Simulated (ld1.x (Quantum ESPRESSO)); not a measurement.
# Tin: generating and testing a TM potential

Task: generate the file, and judge it by its errors in other configurations, its logarithmic derivatives, its ghosts and its cutoff.

Method: ld1.x (Quantum ESPRESSO) 7.5, PBE, scalar-relativistic.

### 1 The design

The settings as typed:

* element: tin (Sn, Z = 50)
* type: norm-conserving Troullier–Martins (Kleinman–Bylander form)
* frozen core: [Ar] 3d10
* valence charge: 22
* reference configuration: 4s2 4p6 4d10 5s2 5p2
* partial waves: 4s (bound): rc 1.15 bohr; 4d (bound): rc 1.00 bohr; 4p (bound): rc 1.35 bohr
* occupied shells without a wave: 5p, 5s
* local potential: the p channel
* core correction: a·sin(br)/r model core, default radius (core density twice the valence density)

### 2 Generating the potential

Sn.in reads:

```
 &input
   title='Sn', zed=50., rel=1, dft='PBE', iswitch=3,
   config='[Kr] 4d10 5s2 5p2',
   nld=3, rlderiv=1.50, eminld=-12.0, emaxld=5.0, deld=0.04
 /
 &inputp
   pseudotype=2, tm=.true., lloc=1,
   nlcc=.true.,
   file_pseudopw='Sn.UPF', file_wfcaegen='ae.wfc', file_wfcncgen='nc.wfc', file_beta='beta', file_chi='chi'
 /
3
4S  1  0   2.00   0.00  1.15  1.15  0.0
4D  3  2  10.00   0.00  1.00  1.00  0.0
4P  2  1   6.00   0.00  1.35  1.35  0.0
 &test
   configts(1)='4s2 4p6 4d10 5s2 5p2'
 /
```

Command:

```bash
$ ld1.x < Sn.in > Sn.out
```

The output, Sn.out (without the banner and most projector matrices):

```text
     Program LD1 v.7.5
     --------------------------- All-electron run ----------------------------

     Sn
     scalar relativistic calculation

     atomic number is 50.00
     dft =PBE   lsd =0 sic =0 latt =0  beta=0.20 tr2=1.0E-14
     Exchange-correlation= PBE
                           (   1   4   3   4   0   0   0)
     mesh =1243 r(mesh) = 100.78374 a.u. xmin = -7.00 dx = 0.01250
     1 Ry =  13.60569312 eV, c = 137.03599908

     n l     nl                  e(Ry)          e(Ha)          e(eV)
     1 0     1S 1( 2.00)     -2132.5094     -1066.2547    -29014.2686
     2 0     2S 1( 2.00)      -321.9321      -160.9660     -4380.1088
     2 1     2P 1( 6.00)      -288.9932      -144.4966     -3931.9523
     3 0     3S 1( 2.00)       -62.1247       -31.0624      -845.2497
     3 1     3P 1( 6.00)       -51.3616       -25.6808      -698.8107
     4 0     4S 1( 2.00)        -9.8437        -4.9218      -133.9301
     4 1     4P 1( 6.00)        -6.5928        -3.2964       -89.7001
     3 2     3D 1(10.00)       -34.7961       -17.3980      -473.4246
     4 2     4D 1(10.00)        -1.8991        -0.9496       -25.8391
     5 0     5S 1( 2.00)        -0.7753        -0.3877       -10.5488
     5 1     5P 1( 2.00)        -0.2715        -0.1358        -3.6941

     final scf error:  8.2E-15 reached in  31 iterations

     Etot =  -12354.410875 Ry,   -6177.205437 Ha, -168090.323077 eV

     Ekin =   12899.149735 Ry,    6449.574868 Ha,  175501.872843 eV
     Encl =  -29875.374000 Ry,  -14937.687000 Ha, -406475.170578 eV
     Eh   =    4951.344976 Ry,    2475.672488 Ha,   67366.480290 eV
     Exc  =    -329.531586 Ry,    -164.765793 Ha,   -4483.505633 eV

     normalization and overlap integrals

     s(1S/1S) =  1.000000  <r> =   0.0291  <r2> =    0.0011  r(max) =   0.0188
     s(2S/2S) =  1.000000  <r> =   0.1255  <r2> =    0.0186  r(max) =   0.1054
     s(2P/2P) =  1.000000  <r> =   0.1096  <r2> =    0.0147  r(max) =   0.0853
     s(3S/3S) =  1.000000  <r> =   0.3393  <r2> =    0.1317  r(max) =   0.3090
     s(3P/3P) =  1.000000  <r> =   0.3377  <r2> =    0.1323  r(max) =   0.3013
     s(4S/4S) =  1.000000  <r> =   0.8186  <r2> =    0.7582  r(max) =   0.7412
     s(4P/4P) =  1.000000  <r> =   0.8859  <r2> =    0.8969  r(max) =   0.7890
     s(3D/3D) =  1.000000  <r> =   0.3146  <r2> =    0.1175  r(max) =   0.2498
     s(4D/4D) =  1.000000  <r> =   1.0991  <r2> =    1.4383  r(max) =   0.8829
     s(5S/5S) =  1.000000  <r> =   2.3966  <r2> =    6.5684  r(max) =   2.0147
     s(5P/5P) =  1.000000  <r> =   3.2510  <r2> =   12.4120  r(max) =   2.5548

     ------------------------ End of All-electron run ------------------------

     --------------------- Generating NC pseudopotential ---------------------

      Generating local pot.: lloc=1, matching radius rcloc =   1.3500

      Computing core charge for nlcc:

       r > 0.53 : true rho core
       r < 0.53 : rho core = a sin(br)/r    a=  60.70  b=   5.09

      Integrated core pseudo-charge :  12.02

      Wfc   4S  rcut= 1.148  Using Troullier-Martins method

      Wfc   4D  rcut= 0.988  Using Troullier-Martins method

     ------------------- End of pseudopotential generation -------------------

     [... the all-electron block is printed once more ...]


     Computing logarithmic derivative in   1.50192
     Computing logarithmic derivative in   1.50192
     Computing the partial wave expansion
     R is outside the sphere for l=    0 j= 0.00
       no projector for channel:   1
     R is outside the sphere for l=    2 j= 0.00

     ---------------------- Testing the pseudopotential ----------------------

     Sn
     scalar relativistic calculation

     atomic number is 50.00   valence charge is 22.00
     dft =PBE   lsd =0 sic =0 latt =0  beta=0.20 tr2=1.0E-14
     mesh =1243 r(mesh) = 100.78374 xmin = -7.00 dx = 0.01250

     n l     nl             e AE (Ry)        e PS (Ry)    De AE-PS (Ry)
     1 0     4S   1( 2.00)       -9.84368       -9.84370        0.00002
     2 1     4P   1( 6.00)       -6.59284       -6.59285        0.00001
     3 2     4D   1(10.00)       -1.89914       -1.89912       -0.00002
     2 0     5S   1( 2.00)       -0.77532       -0.83831        0.06299  !
     3 1     5P   1( 2.00)       -0.27151       -0.29076        0.01925  !

     eps = 3.5E-15  iter = 19

     Etot =  -12354.410875 Ry,   -6177.205437 Ha, -168090.323077 eV
     Etotps =  -462.329838 Ry,    -231.164919 Ha,   -6290.317903 eV

     Ekin =     156.637539 Ry,      78.318769 Ha,    2131.162287 eV
     Encl =    -901.077682 Ry,    -450.538841 Ha,  -12259.786428 eV
     Ehrt =     361.460733 Ry,     180.730366 Ha,    4917.923809 eV
     Ecxc =     -70.977473 Ry,     -35.488737 Ha,    -965.697718 eV
     (Ecc =     -29.576184 Ry,     -14.788092 Ha,    -402.404486 eV)
     Epseu=      -8.372955 Ry,      -4.186477 Ha,    -113.919852 eV

     ---------------------- End of pseudopotential test ----------------------
```

Run time: 1.3 s. Hardware: 1 thread, shared host. This counts the later configuration tests of the new file too.

Partial waves on a coarse radial grid (AE all-electron, PS pseudo):

```
r (bohr)    4p AE   4p PS    4s AE   4s PS
   0.068   0.4413  0.0214   0.4293  0.1050
   0.135  -0.0568  0.0830   0.1154  0.2107
   0.202  -0.5691  0.1803  -0.5490  0.3210
   0.270  -0.6556  0.3087  -0.7229  0.4396
   0.338  -0.4010  0.4575  -0.4457  0.5665
   0.405  -0.0053  0.6134   0.0186  0.6991
   0.473   0.4029  0.7695   0.4921  0.8382
   0.540   0.7387  0.9099   0.8657  0.9722
   0.608   0.9862  1.0284   1.1215  1.0931
   0.675   1.1376  1.1138   1.2575  1.1831
   0.742   1.2101  1.1634   1.2998  1.2310
   0.810   1.2205  1.1759   1.2724  1.2292
   0.878   1.1851  1.1531   1.1983  1.1788
   0.945   1.1206  1.1019   1.0987  1.0927
   1.013   1.0372  1.0285   0.9850  0.9841
   1.080   0.9461  0.9430   0.8703  0.8703
   1.148   0.8512  0.8505   0.7577  0.7577
   1.215   0.7596  0.7595   0.6543  0.6543
   1.283   0.6713  0.6713   0.5590  0.5590
   1.350   0.5905  0.5905   0.4755  0.4755
   1.418   0.5156  0.5156   0.4012  0.4012
   1.485   0.4492  0.4492   0.3378  0.3378
   1.553   0.3890  0.3890   0.2825  0.2825
   1.620   0.3365  0.3365   0.2361  0.2361
   1.688   0.2897  0.2897   0.1961  0.1961
   1.755   0.2493  0.2493   0.1630  0.1630
```

### 3 Transferability test

Sn.test.in reads:

```
 &input
   title='Sn', zed=50., rel=1, dft='PBE', iswitch=2,
   config='[Kr] 4d10 5s2 5p2'
 /
 &test
   file_pseudo='Sn.UPF', nconf=8,
   configts(1)='4s2 4p6 4d10 5s2 5p2',
   configts(2)='4s2 4p6 4d10 5s2 5p1',
   configts(3)='4s2 4p6 4d10 5s2 5p0',
   configts(4)='4s2 4p6 4d10 5s1 5p0',
   configts(5)='4s2 4p5 4d10 5s2 5p2',
   configts(6)='4s1 4p6 4d10 5s2 5p2',
   configts(7)='4s2 4p6 4d10 5s2 5p2.3',
   configts(8)='4s2 4p6 4d10 5s0 5p0'
 /
```

Command:

```bash
$ ld1.x < Sn.test.in > Sn.test.out
```

Sn.test.out, the pseudopotential blocks:

```text
     ---------------------- Testing the pseudopotential ----------------------

     Sn
     scalar relativistic calculation

     atomic number is 50.00   valence charge is 22.00
     dft =PBE   lsd =0 sic =0 latt =0  beta=0.20 tr2=1.0E-14
     mesh =1243 r(mesh) = 100.78374 xmin = -7.00 dx = 0.01250

     n l     nl             e AE (Ry)        e PS (Ry)    De AE-PS (Ry)
     1 0     4S   1( 2.00)       -9.84368       -9.84370        0.00002
     2 1     4P   1( 6.00)       -6.59284       -6.59285        0.00001
     3 2     4D   1(10.00)       -1.89914       -1.89912       -0.00002
     2 0     5S   1( 2.00)       -0.77532       -0.83831        0.06299  !
     3 1     5P   1( 2.00)       -0.27151       -0.29076        0.01925  !

     eps = 3.5E-15  iter = 19

     Etot =  -12354.410875 Ry,   -6177.205437 Ha, -168090.323077 eV
     Etotps =  -462.329838 Ry,    -231.164919 Ha,   -6290.317903 eV

     Ekin =     156.637539 Ry,      78.318769 Ha,    2131.162287 eV
     Encl =    -901.077682 Ry,    -450.538841 Ha,  -12259.786428 eV
     Ehrt =     361.460733 Ry,     180.730366 Ha,    4917.923809 eV
     Ecxc =     -70.977473 Ry,     -35.488737 Ha,    -965.697718 eV
     (Ecc =     -29.576184 Ry,     -14.788092 Ha,    -402.404486 eV)
     Epseu=      -8.372955 Ry,      -4.186477 Ha,    -113.919852 eV

     ---------------------- End of pseudopotential test ----------------------

     ---------------------- Testing the pseudopotential ----------------------

     Sn
     [...]
     n l     nl             e AE (Ry)        e PS (Ry)    De AE-PS (Ry)
     1 0     4S   1( 2.00)      -10.43088      -10.46120        0.03031  !
     2 1     4P   1( 6.00)       -7.18006       -7.21003        0.02996  !
     3 2     4D   1(10.00)       -2.48469       -2.51365        0.02897  !
     2 0     5S   1( 2.00)       -1.30909       -1.40677        0.09769  !
     3 1     5P   1( 1.00)       -0.75374       -0.80913        0.05539  !

     eps = 8.9E-15  iter = 18

     Etot =  -12353.905608 Ry,   -6176.952804 Ha, -168083.448573 eV
     Etotps =  -461.787749 Ry,    -230.893874 Ha,   -6282.942396 eV
     dEtot_ae =       0.505267 Ry
     dEtot_ps =       0.542090 Ry,   Delta E=      -0.036823 Ry

     [...]
     ---------------------- End of pseudopotential test ----------------------

     ---------------------- Testing the pseudopotential ----------------------

     Sn
     [...]
     n l     nl             e AE (Ry)        e PS (Ry)    De AE-PS (Ry)
     1 0     4S   1( 2.00)      -11.12662      -11.18806        0.06144  !
     2 1     4P   1( 6.00)       -7.87557       -7.93597        0.06040  !
     3 2     4D   1(10.00)       -3.17575       -3.23392        0.05817  !
     2 0     5S   1( 2.00)       -1.91763       -2.05659        0.13896  !
     3 1     5P   1( 0.00)       -1.30765       -1.40632        0.09867  !

     eps = 4.5E-15  iter = 19

     Etot =  -12352.880119 Ry,   -6176.440059 Ha, -168069.496083 eV
     Etotps =  -460.685547 Ry,    -230.342773 Ha,   -6267.946178 eV
     dEtot_ae =       1.530756 Ry
     dEtot_ps =       1.644291 Ry,   Delta E=      -0.113536 Ry

     [...]
     ---------------------- End of pseudopotential test ----------------------

     ---------------------- Testing the pseudopotential ----------------------

     Sn
     [...]
     n l     nl             e AE (Ry)        e PS (Ry)    De AE-PS (Ry)
     1 0     4S   1( 2.00)      -12.01256      -12.11287        0.10031  !
     2 1     4P   1( 6.00)       -8.76001       -8.85716        0.09716  !
     3 2     4D   1(10.00)       -4.04706       -4.13920        0.09214  !
     2 0     5S   1( 1.00)       -2.64311       -2.82993        0.18682  !
     3 1     5P   1( 0.00)       -1.96962       -2.11449        0.14487  !

     eps = 4.7E-15  iter = 19

     Etot =  -12350.603760 Ry,   -6175.301880 Ha, -168038.524645 eV
     Etotps =  -458.246064 Ry,    -229.123032 Ha,   -6234.755326 eV
     dEtot_ae =       3.807115 Ry
     dEtot_ps =       4.083774 Ry,   Delta E=      -0.276659 Ry

     [...]
     ---------------------- End of pseudopotential test ----------------------

     ---------------------- Testing the pseudopotential ----------------------

     Sn
     [...]
     n l     nl             e AE (Ry)        e PS (Ry)    De AE-PS (Ry)
     1 0     4S   1( 2.00)      -11.06031      -11.05625       -0.00406
     2 1     4P   1( 5.00)       -7.77986       -7.77656       -0.00330
     3 2     4D   1(10.00)       -3.00090       -2.99798       -0.00293
     2 0     5S   1( 2.00)       -1.48914       -1.58475        0.09560  !
     3 1     5P   1( 2.00)       -0.87330       -0.92085        0.04755  !

     eps = 2.5E-15  iter = 20

     Etot =  -12347.243128 Ry,   -6173.621564 Ha, -167992.800913 eV
     Etotps =  -455.158412 Ry,    -227.579206 Ha,   -6192.745682 eV
     dEtot_ae =       7.167747 Ry
     dEtot_ps =       7.171426 Ry,   Delta E=      -0.003679 Ry

     [...]
     ---------------------- End of pseudopotential test ----------------------

     ---------------------- Testing the pseudopotential ----------------------

     Sn
     [...]
     n l     nl             e AE (Ry)        e PS (Ry)    De AE-PS (Ry)
     1 0     4S   1( 1.00)      -11.09480      -11.09176       -0.00305
     2 1     4P   1( 6.00)       -7.81016       -7.80600       -0.00416
     3 2     4D   1(10.00)       -3.02276       -3.01648       -0.00627  !
     2 0     5S   1( 2.00)       -1.49016       -1.58738        0.09722  !
     3 1     5P   1( 2.00)       -0.87364       -0.92170        0.04806  !

     eps = 9.6E-15  iter = 20

     Etot =  -12343.960467 Ry,   -6171.980233 Ha, -167948.138030 eV
     Etotps =  -451.875685 Ry,    -225.937843 Ha,   -6148.081905 eV
     dEtot_ae =      10.450408 Ry
     dEtot_ps =      10.454153 Ry,   Delta E=      -0.003745 Ry

     [...]
     ---------------------- End of pseudopotential test ----------------------

     ---------------------- Testing the pseudopotential ----------------------

     Sn
     [...]
     n l     nl             e AE (Ry)        e PS (Ry)    De AE-PS (Ry)
     1 0     4S   1( 2.00)       -9.69586       -9.68704       -0.00882  !
     2 1     4P   1( 6.00)       -6.44499       -6.43620       -0.00879  !
     3 2     4D   1(10.00)       -1.75141       -1.74278       -0.00863  !
     2 0     5S   1( 2.00)       -0.63645       -0.69033        0.05388  !
     3 1     5P   1( 2.30)       -0.14657       -0.15647        0.00990  !

     eps = 9.8E-15  iter = 13

     Etot =  -12354.473285 Ry,   -6177.236643 Ha, -168091.172217 eV
     Etotps =  -462.396616 Ry,    -231.198308 Ha,   -6291.226465 eV
     dEtot_ae =      -0.062411 Ry
     dEtot_ps =      -0.066778 Ry,   Delta E=       0.004367 Ry

     [...]
     ---------------------- End of pseudopotential test ----------------------

     ---------------------- Testing the pseudopotential ----------------------

     Sn
     [...]
     n l     nl             e AE (Ry)        e PS (Ry)    De AE-PS (Ry)
     1 0     4S   1( 2.00)      -12.96001      -13.10119        0.14118  !
     2 1     4P   1( 6.00)       -9.70479       -9.84036        0.13557  !
     3 2     4D   1(10.00)       -4.97482       -5.10227        0.12744  !
     2 0     5S   1( 0.00)       -3.40799       -3.64505        0.23706  !
     3 1     5P   1( 0.00)       -2.67002       -2.86851        0.19850  !

     eps = 5.2E-15  iter = 17

     Etot =  -12347.581115 Ry,   -6173.790558 Ha, -167997.399466 eV
     Etotps =  -455.011774 Ry,    -227.505887 Ha,   -6190.750561 eV
     dEtot_ae =       6.829759 Ry
     dEtot_ps =       7.318065 Ry,   Delta E=      -0.488305 Ry

     [...]
     ---------------------- End of pseudopotential test ----------------------
```

Excitation and ionisation energies from 4s2 4p6 4d10 5s2 5p2, with the error of the potential.

```tsv
valence configuration	charge	ΔE all-electron (eV)	error AE − PS (meV)
4s2 4p6 4d10 5s2 5p1	+1	6.875	-501
4s2 4p6 4d10 5s2 5p0	+2	20.827	-1545
4s2 4p6 4d10 5s1 5p0	+3	51.798	-3764
4s2 4p5 4d10 5s2 5p2	+1	97.522	-50
4s1 4p6 4d10 5s2 5p2	+1	142.185	-51
4s2 4p6 4d10 5s2 5p2.3	-0.3	-0.849	+59
4s2 4p6 4d10 5s0 5p0	+4	92.924	-6644
```

### 4 Does it scatter like the atom?

Taken from the files of the generation run. The phase is arctan(r·u′/u) with u = r·R, unwrapped, with energies in Ry. A pole is an energy at which the radial function vanishes at the test radius. The pseudo phase is shifted by a multiple of π to meet the all-electron one at the reference energy. Levels narrower than the energy grid can be missing from the poles. The last column is the largest difference on the grid between −1 and +1 Ry.

| channel | radius (bohr) | reference (Ry) | poles AE | poles PS | window around the reference with phases within 0.05 rad (Ry) | largest difference near zero (rad) |
| --- | --- | --- | --- | --- | --- | --- |
| s | 1.50 | -9.84 | -9.24 | -9.24 | below -1.4 | 0.287 |
| p | 1.50 | -6.59 | -5.63 | -5.64 | below 0.7 | 0.058 |
| d | 1.50 | -1.90 | -0.00 | -0.03 | the whole range | 0.006 |

Phases (rad) along the scan:

```
E (Ry)    s AE    s PS    p AE    p PS
-12.00   1.232   1.230   1.321   1.319
-11.52   1.170   1.167   1.309   1.307
-11.04   1.034   1.030   1.295   1.293
-10.56   0.533   0.523   1.277   1.275
-10.08  -1.017  -1.018   1.254   1.252
 -9.60  -1.464  -1.464   1.224   1.221
 -9.12  -1.593  -1.593   1.180   1.176
 -8.64  -1.654  -1.656   1.109   1.105
 -8.16  -1.692  -1.694   0.977   0.971
 -7.68  -1.720  -1.723   0.646   0.635
 -7.20  -1.742  -1.745  -0.336  -0.344
 -6.72  -1.761  -1.765  -1.163  -1.164
 -6.24  -1.778  -1.784  -1.432  -1.433
 -5.76  -1.795  -1.801  -1.549  -1.550
 -5.28  -1.812  -1.820  -1.615  -1.618
 -4.80  -1.830  -1.839  -1.660  -1.663
 -4.32  -1.848  -1.859  -1.693  -1.697
 -3.84  -1.868  -1.882  -1.720  -1.726
 -3.36  -1.891  -1.908  -1.744  -1.751
 -2.88  -1.916  -1.937  -1.766  -1.774
 -2.40  -1.945  -1.972  -1.788  -1.798
 -1.92  -1.978  -2.014  -1.809  -1.822
 -1.44  -2.019  -2.067  -1.831  -1.847
 -0.96  -2.068  -2.133  -1.855  -1.875
 -0.48  -2.130  -2.221  -1.882  -1.907
  0.00  -2.210  -2.341  -1.911  -1.944
  0.48  -2.314  -2.508  -1.946  -1.988
  0.96  -2.455  -2.743  -1.986  -2.044
  1.44  -2.647  -3.052  -2.035  -2.114
  1.92  -2.901  -3.401  -2.095  -2.208
  2.40  -3.204  -3.717  -2.173  -2.337
  2.88  -3.513  -3.958  -2.276  -2.521
  3.36  -3.776  -4.130  -2.414  -2.781
  3.84  -3.978  -4.253  -2.604  -3.121
  4.32  -4.126  -4.344  -2.858  -3.485
  4.80  -4.236  -4.412  -3.168  -3.793
```

### 5 Plane-wave convergence, by spherical Bessel functions

A separate test, outside the generator: the pseudo-atom's Hamiltonian at the reference potential is diagonalised in spherical Bessel functions j_l(qr) that vanish at 20 bohr, with q² up to the cutoff.

All-electron valence levels (Ry): 4s -9.8437, 5s -0.7753, 4d -1.8991, 4p -6.5928, 5p -0.2715. The lowest levels of each channel (Ry) by cutoff; the last column sums, over occupied levels, occupation times the distance from the level at 400 Ry. A positive value at high cutoff is not a bound level.

```
cutoff (Ry)     s #1     s #2     d #1     p #1     p #2    f #1  Σ f·Δε (mRy)
          8  -8.7826  -0.5920  -0.0351  -3.2727  -0.0813  0.1045       41594.4
         21  -9.3011  -0.7812  -0.8390  -6.1048  -0.2260  0.1045       14858.7
         45  -9.7447  -0.8169  -1.6879  -6.5873  -0.2897  0.1045        2388.7
         90  -9.8245  -0.8338  -1.8956  -6.5926  -0.2907  0.1045          83.6
        140  -9.8426  -0.8380  -1.8990  -6.5928  -0.2908  0.1045           3.5
        160  -9.8428  -0.8380  -1.8991  -6.5928  -0.2908  0.1045           2.9
        230  -9.8436  -0.8383  -1.8991  -6.5928  -0.2908  0.1045           0.4
        300  -9.8437  -0.8383  -1.8991  -6.5928  -0.2908  0.1045           0.0
        400  -9.8437  -0.8383  -1.8991  -6.5928  -0.2908  0.1045           0.0
```

The sum stays within 10 mRy from 140 Ry and within 1 mRy from 230 Ry. The sum leaves out empty levels, which can need more. Ghost test: no level below the all-electron spectrum of its channel (s, d, p, f tested).

### 6 Results

| quantity | value |
| --- | --- |
| cutoffs for 10 and 1 mRy, occupied levels | 140 Ry and 230 Ry |
| bound ghosts | none found |
| largest miss of a reference level | 857 meV (5s) |
| largest test error (AE − PS) | -6644 meV, for 4s2 4p6 4d10 5s0 5p0 |
| largest phase difference near zero energy, channels read | 0.287 rad |

What this shows: Already in the reference configuration the 5s level is off by 857 meV; it has no partial wave or projector of its own. The worst unpolarised test, 4s2 4p6 4d10 5s0 5p0, is off by 6644 meV on 92.9 eV; by total energies transferability rates as poor. That test lies far up in energy; among those under 40 eV, nearer to bonding, the largest error is 1545 meV. It counts as very hard, with 140 Ry needed at the looser tolerance. The Bessel-basis test finds no level below the valence levels. Of the channels read, s scatters worst near zero energy, by up to 0.29 rad. These are tests on the free atom; a crystal test is still owed.
